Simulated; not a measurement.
# F2Ge2H6S: reaction (ligand exchange), part 2 of 4

Aim: the minimum-energy path and barrier of the reaction (ligand exchange). The ends are relaxed first, then joined by a nudged elastic band. Meant to form: Ge1–S9, H11–Ge2; to break: Ge1–Ge2, H11–S9. The start is a guess near the saddle point, from which both ends are pulled out.

RKS PBE/def2-SVP. Earlier steps stand in the parts before.

### 5 The output, continued: end point A relaxed

The log, continued:

```text
relax step  17: F+E_penalty+E_count = -129356.14097102 eV  Δ(F+E_penalty+E_count) = -1.571e-3 eV  max|allowed force component| = 5.454e-2 eV/Å  Δτ_max = 0.0958 Å  (26 SCF iters, accepted)
these checks for a lower state are left out or cut short: starts, cluster_reference, orbital_swaps, neighbouring_geometries, increment
1551 factors; their error is unknown
mean field -129356.14180955 eV, -4753.7505307589 hartree, gradient 7.5e-5 eV, S^2 0.000000; 0 other end points of the search recorded, 0 dependent functions left out
the calculation of the forces begins
reference -129356.14185014 eV, -4753.7505322507 hartree; 52, 52 occupied and 88, 88 virtual orbitals, 1551 factors
relax step  18: F+E_penalty+E_count = -129356.14180955 eV  Δ(F+E_penalty+E_count) = -8.385e-4 eV  max|allowed force component| = 1.089e-1 eV/Å  Δτ_max = 0.0975 Å  (25 SCF iters, accepted)
these checks for a lower state are left out or cut short: starts, cluster_reference, orbital_swaps, neighbouring_geometries, increment
1551 factors; their error is unknown
mean field -129356.14269817 eV, -4753.7505634152 hartree, gradient 3.9e-5 eV, S^2 0.000000; 0 other end points of the search recorded, 0 dependent functions left out
the calculation of the forces begins
reference -129356.14273884 eV, -4753.7505649096 hartree; 52, 52 occupied and 88, 88 virtual orbitals, 1551 factors
relax step  19: F+E_penalty+E_count = -129356.14269817 eV  Δ(F+E_penalty+E_count) = -8.886e-4 eV  max|allowed force component| = 7.643e-2 eV/Å  Δτ_max = 0.0353 Å  (27 SCF iters, accepted)
these checks for a lower state are left out or cut short: starts, cluster_reference, orbital_swaps, neighbouring_geometries, increment
1551 factors; their error is unknown
mean field -129356.14307491 eV, -4753.7505772601 hartree, gradient 1.6e-5 eV, S^2 0.000000; 0 other end points of the search recorded, 0 dependent functions left out
the calculation of the forces begins
reference -129356.14311561 eV, -4753.7505787559 hartree; 52, 52 occupied and 88, 88 virtual orbitals, 1551 factors
relax step  20: F+E_penalty+E_count = -129356.14307491 eV  Δ(F+E_penalty+E_count) = -3.767e-4 eV  max|allowed force component| = 7.037e-2 eV/Å  Δτ_max = 0.1168 Å  (29 SCF iters, accepted)
these checks for a lower state are left out or cut short: starts, cluster_reference, orbital_swaps, neighbouring_geometries, increment
1551 factors; their error is unknown
mean field evaluation 128: about -129356.1424 eV, gradient 6.1e0 eV
mean field -129356.14217349 eV, -4753.7505441336 hartree, gradient 8.1e-6 eV, S^2 0.000000; 0 other end points of the search recorded, 0 dependent functions left out
the calculation of the forces begins
reference -129356.14221373 eV, -4753.7505456123 hartree; 52, 52 occupied and 88, 88 virtual orbitals, 1551 factors
relax step  21: F+E_penalty+E_count = -129356.14217349 eV  Δ(F+E_penalty+E_count) = +9.014e-4 eV  max|allowed force component| = 1.902e-1 eV/Å  Δτ_max = 0.1300 Å  (29 SCF iters, rejected (line search))
these checks for a lower state are left out or cut short: starts, cluster_reference, orbital_swaps, neighbouring_geometries, increment
1551 factors; their error is unknown
mean field -129356.14455339 eV, -4753.7506315930 hartree, gradient 4.5e-5 eV, S^2 0.000000; 0 other end points of the search recorded, 0 dependent functions left out
the calculation of the forces begins
reference -129356.14459388 eV, -4753.7506330811 hartree; 52, 52 occupied and 88, 88 virtual orbitals, 1551 factors
relax step  22: F+E_penalty+E_count = -129356.14455339 eV  Δ(F+E_penalty+E_count) = -1.478e-3 eV  max|allowed force component| = 9.077e-2 eV/Å  Δτ_max = 0.0533 Å  (25 SCF iters, accepted)
these checks for a lower state are left out or cut short: starts, cluster_reference, orbital_swaps, neighbouring_geometries, increment
1551 factors; their error is unknown
mean field -129356.14520900 eV, -4753.7506556863 hartree, gradient 3.7e-5 eV, S^2 0.000000; 0 other end points of the search recorded, 0 dependent functions left out
the calculation of the forces begins
reference -129356.14524938 eV, -4753.7506571703 hartree; 52, 52 occupied and 88, 88 virtual orbitals, 1551 factors
relax step  23: F+E_penalty+E_count = -129356.14520900 eV  Δ(F+E_penalty+E_count) = -6.556e-4 eV  max|allowed force component| = 4.874e-2 eV/Å  Δτ_max = 0.0360 Å  (27 SCF iters, accepted)
these checks for a lower state are left out or cut short: starts, cluster_reference, orbital_swaps, neighbouring_geometries, increment
1551 factors; their error is unknown
mean field -129356.14545905 eV, -4753.7506648754 hartree, gradient 3.6e-5 eV, S^2 0.000000; 0 other end points of the search recorded, 0 dependent functions left out
the calculation of the forces begins
reference -129356.14549935 eV, -4753.7506663566 hartree; 52, 52 occupied and 88, 88 virtual orbitals, 1551 factors
relax step  24: F+E_penalty+E_count = -129356.14545905 eV  Δ(F+E_penalty+E_count) = -2.500e-4 eV  max|allowed force component| = 4.056e-2 eV/Å  Δτ_max = 0.0247 Å  (26 SCF iters, accepted)
these checks for a lower state are left out or cut short: starts, cluster_reference, orbital_swaps, neighbouring_geometries, increment
1551 factors; their error is unknown
mean field -129356.14577674 eV, -4753.7506765503 hartree, gradient 4.3e-5 eV, S^2 0.000000; 0 other end points of the search recorded, 0 dependent functions left out
the calculation of the forces begins
reference -129356.14581696 eV, -4753.7506780285 hartree; 52, 52 occupied and 88, 88 virtual orbitals, 1551 factors
relax step  25: F+E_penalty+E_count = -129356.14577674 eV  Δ(F+E_penalty+E_count) = -3.177e-4 eV  max|allowed force component| = 3.720e-2 eV/Å  Δτ_max = 0.0394 Å  (25 SCF iters, accepted)
these checks for a lower state are left out or cut short: starts, cluster_reference, orbital_swaps, neighbouring_geometries, increment
1551 factors; their error is unknown
mean field -129356.14599695 eV, -4753.7506846430 hartree, gradient 3.7e-5 eV, S^2 0.000000; 0 other end points of the search recorded, 0 dependent functions left out
the calculation of the forces begins
reference -129356.14603710 eV, -4753.7506861185 hartree; 52, 52 occupied and 88, 88 virtual orbitals, 1551 factors
relax step  26: F+E_penalty+E_count = -129356.14599695 eV  Δ(F+E_penalty+E_count) = -2.202e-4 eV  max|allowed force component| = 4.033e-2 eV/Å  Δτ_max = 0.0457 Å  (26 SCF iters, accepted)
these checks for a lower state are left out or cut short: starts, cluster_reference, orbital_swaps, neighbouring_geometries, increment
1551 factors; their error is unknown
mean field evaluation 160: about -129356.2500 eV, gradient 5.4e-1 eV
mean field -129356.14610034 eV, -4753.7506884425 hartree, gradient 3.6e-5 eV, S^2 0.000000; 0 other end points of the search recorded, 0 dependent functions left out
the calculation of the forces begins
reference -129356.14614047 eV, -4753.7506899174 hartree; 52, 52 occupied and 88, 88 virtual orbitals, 1551 factors
relax step  27: F+E_penalty+E_count = -129356.14610034 eV  Δ(F+E_penalty+E_count) = -1.034e-4 eV  max|allowed force component| = 3.569e-2 eV/Å  Δτ_max = 0.0108 Å  (27 SCF iters, accepted)
these checks for a lower state are left out or cut short: starts, cluster_reference, orbital_swaps, neighbouring_geometries, increment
1551 factors; their error is unknown
mean field -129356.14619054 eV, -4753.7506917574 hartree, gradient 3.6e-5 eV, S^2 0.000000; 0 other end points of the search recorded, 0 dependent functions left out
the calculation of the forces begins
reference -129356.14623063 eV, -4753.7506932306 hartree; 52, 52 occupied and 88, 88 virtual orbitals, 1551 factors
relax step  28: F+E_penalty+E_count = -129356.14619054 eV  Δ(F+E_penalty+E_count) = -9.020e-5 eV  max|allowed force component| = 2.162e-2 eV/Å  Δτ_max = 0.0249 Å  (26 SCF iters, accepted)
1551 factors; their error is unknown
mean field -129356.14619054 eV, -4753.7506917574 hartree, gradient 3.6e-5 eV, S^2 0.000000; 1 other end points of the search recorded, 0 dependent functions left out
the calculation of the forces begins
reference -129356.14623063 eV, -4753.7506932306 hartree; 52, 52 occupied and 88, 88 virtual orbitals, 1551 factors
Total energy: -129356.14623063 eV, -4753.7506932306 hartree
Atom 0 at     0.455460    -0.163948     0.105180 Å, force     0.006514     0.016006    -0.021625 eV/Å
Atom 1 at     0.247239     0.123048     2.523602 Å, force    -0.010554    -0.002131     0.004982 eV/Å
Atom 2 at    -0.483540    -1.098094     3.124055 Å, force    -0.000124    -0.001708     0.004303 eV/Å
Atom 3 at     1.705119     0.167620     3.058081 Å, force     0.001131    -0.000665    -0.008040 eV/Å
Atom 4 at    -0.476612     1.448036     2.830172 Å, force     0.000378    -0.000148    -0.001774 eV/Å
Atom 5 at     1.379397    -1.255088    -0.504314 Å, force    -0.001034    -0.002973     0.003127 eV/Å
Atom 6 at     0.967228     1.367431    -0.590369 Å, force    -0.006962    -0.013185     0.006307 eV/Å
Atom 7 at    -1.122097    -0.448544    -0.658740 Å, force     0.012440     0.004693     0.012908 eV/Å
Atom 8 at    -3.516074     0.173957     1.624106 Å, force     0.002477    -0.013688    -0.005129 eV/Å
Atom 9 at    -2.786905    -0.019227     0.485281 Å, force    -0.004058     0.003498     0.004549 eV/Å
Atom 10 at    -3.623715    -1.167992     1.826346 Å, force    -0.000208     0.010301     0.000392 eV/Å
Dipole moment:     0.274589    -0.441766     0.360585 e Å
```

Wall time 42 s (4 threads of Arm Neoverse V2, shared host); peak memory 0.23 GiB.

Step by step:

| step | energy from step 1 (eV) | largest force component (eV/Å) |
| --- | --- | --- |
| 1 | 0.0000 | 0.4387 |
| 2 | -0.0792 | 0.2354 |
| 3 | -0.1038 | 0.1810 |
| 4 | -0.1259 | 0.1668 |
| 5 | -0.1386 | 0.1238 |
| 6 | -0.1431 | 0.2607 |
| 7 | -0.1489 | 0.1033 |
| 8 | -0.1498 | 0.0923 |
| 9x | -0.1481 | 0.3659 |
| 10x | -0.1463 | 0.3006 |
| 11 | -0.1514 | 0.0248 |
| 12 | -0.1521 | 0.1982 |
| 13 | -0.1530 | 0.1157 |
| 14 | -0.1542 | 0.0215 |
| 15 | -0.1553 | 0.0248 |
| 16x | -0.1540 | 0.2851 |
| 17 | -0.1569 | 0.0545 |
| 18 | -0.1577 | 0.1089 |
| 19 | -0.1586 | 0.0764 |
| 20 | -0.1590 | 0.0704 |
| 21x | -0.1581 | 0.1902 |
| 22 | -0.1604 | 0.0908 |
| 23 | -0.1611 | 0.0487 |
| 24 | -0.1614 | 0.0406 |
| 25 | -0.1617 | 0.0372 |
| 26 | -0.1619 | 0.0403 |
| 27 | -0.1620 | 0.0357 |
| 28 | -0.1621 | 0.0216 |

Step 1 is the start. 4 steps were tried and not accepted (9, 10, 16, 21; marked x where the table lists them).

After: Bond lengths: Ge1–Ge2 2.444 Å, Ge2–H3 1.545 Å, Ge2–H4 1.553 Å, Ge2–H5 1.541 Å, Ge1–H6 1.554 Å, Ge1–F7 1.758 Å, Ge1–F8 1.776 Å, S9–H10 1.366 Å, S9–H11 1.361 Å. Angles: Ge1–Ge2–H3 109.4°, Ge1–Ge2–H4 105.3°, Ge1–Ge2–H5 109.7°, H3–Ge2–H4 109.4°, H3–Ge2–H5 112.4°, H4–Ge2–H5 110.4°, Ge2–Ge1–H6 121.4°, Ge2–Ge1–F7 108.3°, Ge2–Ge1–F8 111.6°, H6–Ge1–F7 106.5°, H6–Ge1–F8 104.3°, F7–Ge1–F8 103.2°, H10–S9–H11 91.5°.

### 6 A restrained relaxation towards end B

Springs on the bonds that form and break draw the guess towards this end; the thresholds are loose.

File input.yaml:

```yaml
crystal:
  periodic: [false, false, false]
  atoms:
    - { symbol: Ge, position_ang: [0.0, 0.0, 0.0] }
    - { symbol: Ge, position_ang: [0.0, 0.0, 2.75] }
    - { symbol: H, position_ang: [-1.3958, -0.4318, 3.2674] }
    - { symbol: H, position_ang: [1.0719, -0.9929, 3.2674] }
    - { symbol: H, position_ang: [0.324, 1.4247, 3.2674] }
    - { symbol: H, position_ang: [1.4616, 0.0, -0.5162] }
    - { symbol: F, position_ang: [-0.7913, 1.3709, -0.5594] }
    - { symbol: F, position_ang: [-0.7913, -1.3709, -0.5594] }
    - { symbol: S, position_ang: [-2.4199, 0.0, 0.8041] }
    - { symbol: H, position_ang: [-3.1755, -0.8728, 0.0121] }
    - { symbol: H, position_ang: [-1.5382, 0.0, 2.09] }
basis:
  gaussian: { orbitals: def2-SVP }
hamiltonian:
  xc: pbe
relax:
  f_tol: 0.15
  max_steps: 25
  restrain:
    - { distance: [0, 8], at: 2.25, k: 30.0 }
    - { distance: [10, 1], at: 1.55, k: 30.0 }
    - { distance: [0, 1], at: 3.6, k: 30.0 }
    - { distance: [10, 8], at: 2.6, k: 30.0 }
output:
  orbitals: {}
```

Started as:

```
$ dft run input.yaml --threads 4 --pin off --max-ram 5120MiB --backend cpu --events-out ev --progress --plain --runs-dir out
```

Log, cut to the lines that bear on the results:

```text
Warning: RAYON_NUM_THREADS=4 ignored (pool sized by the plan → 4); use --threads N
[...]
[... 1 set-up line as earlier in the session ...]
[...]
1551 factors; their error is unknown
[...]
mean field -129351.82190057 eV, -4753.5917770321 hartree, gradient 3.2e-5 eV, S^2 0.000000; 0 other end points of the search recorded, 0 dependent functions left out
[...]
reference -129351.82194010 eV, -4753.5917784848 hartree; 52, 52 occupied and 88, 88 virtual orbitals, 1551 factors
[...]
  distance Ge 0 - S 8 = 2.2440 Å
  distance H 10 - Ge 1 = 1.5559 Å
  distance Ge 0 - Ge 1 = 3.6281 Å
  distance H 10 - S 8 = 2.6180 Å
[...]
1551 factors; their error is unknown
mean field -129355.92844305 eV, -4753.7426896847 hartree, gradient 6.1e-6 eV, S^2 0.000000; 0 other end points of the search recorded, 0 dependent functions left out
[...]
reference -129355.92848332 eV, -4753.7426911646 hartree; 52, 52 occupied and 88, 88 virtual orbitals, 1551 factors
```

(Continued in part 3 of 4.)
